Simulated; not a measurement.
# MgO: the cost of one run

Program: an electronic-structure code through its Python package. The levels of theory stand in the script. These are calculated values, not measurements.

**1. The system**

It takes space group P-6m2 (No. 187, hexagonal). Conventional cell: a = 2.938 Å, b = 2.938 Å, c = 2.680 Å, α = 90.00°, β = 90.00°, γ = 120.00°. Around Mg (site symmetry -6m2) lie 6 O at 2.16 Å. O (site symmetry -6m2) is surrounded by 6 Mg at 2.16 Å.

The script holds or builds the structure itself.

**2. The code**

run_hybrid.py reads:

```python
"""Exact exchange and the gap of MgO."""

from dataclasses import dataclass

import dft as az
import numpy as np


@dataclass
class RunConfig:
    scf_tol: float = 1e-08
    extra_bands: int = 16
    kmesh: tuple[int, ...] = (4, 4, 4)
    cutoff: int = 420


cfg = RunConfig()


def count_gap(report):
    # lowest empty less highest filled band, counting bands; zero where they overlap
    return max(report.get("gap_by_band_count_ev") or 0.0, 0.0)

crystal = (
    az.Lattice.from_parameters(2.938021, 2.938021, 2.67968, alpha=90, beta=90, gamma=120)
    .space_group(187)
    .atom("Mg", [0.0, 0.0, 0.0])
    .atom("O", [1 / 3, 2 / 3, 0.5])
)

calculation = (
    crystal.calculation()
    .scf(tolerance=cfg.scf_tol, extra_bands=cfg.extra_bands, lower_state_search="standard")
    .eigensolver("auto", full_accuracy=True)
    .occupations(az.OccupationsMethod.FIXED)
    .kpoints(mesh=cfg.kmesh)
    .basis(cfg.cutoff, density_ratio=4)
    .band_table()
)
rows = []
for value in ["pbesol", "pbe0", "r2scanh"]:
    data = calculation.functional(value).run(threads=1).report
    width = data["fermi_energy_ev"] - min(e for e in data["eigenvalues_ev"][0] if e > data["fermi_energy_ev"] - 10)
    rows.append((value, count_gap(data), width, data.get("hybrid", {}).get("n_outer", 0), data["n_iterations"]))
print("    functional  gap by band count eV  E_F less lowest level within 10 eV (first k)  exchange loops      iterations")
for row in rows:
    print(f"{str(row[0]):>14s}  {row[1]:20.3f}  {row[2]:44.3f}  {row[3]:14d}  {row[4]:14d}")
```

**3. What the engine is handed**

The package turns the script's settings into the engine's input (first run):

```yaml
crystal:
  lattice:
    a: 2.938021
    b: 2.938021
    c: 2.67968
    alpha: 90.0
    beta: 90.0
    gamma: 120.0
  space_group: 187
  atoms:
    - { symbol: Mg, position: [0.0, 0.0, 0.0] }
    - { symbol: O, position: [0.3333333333333333, 0.6666666666666666, 0.5] }
basis:
  ecutwfc: 420.0
  ecutrho_ratio: 4
kpoints:
  mp_grid:
    grid: [4, 4, 4]
hamiltonian:
  xc: pbesol
scf:
  n_extra_bands: 16
  convergence:
    dr2_threshold: 1.0e-08
  lower_state_search: standard
  occupations:
    method: fixed
  eigensolver:
    kind: auto
    full_accuracy: true
output:
  eigenvalues: true
```

**4. Running it**

Launch:

```sh
$ python run_hybrid.py
```

What time and memory should one allow on 1 thread of Arm Neoverse V1, shared host?

About 16 s, with a peak of 0.5 GiB.
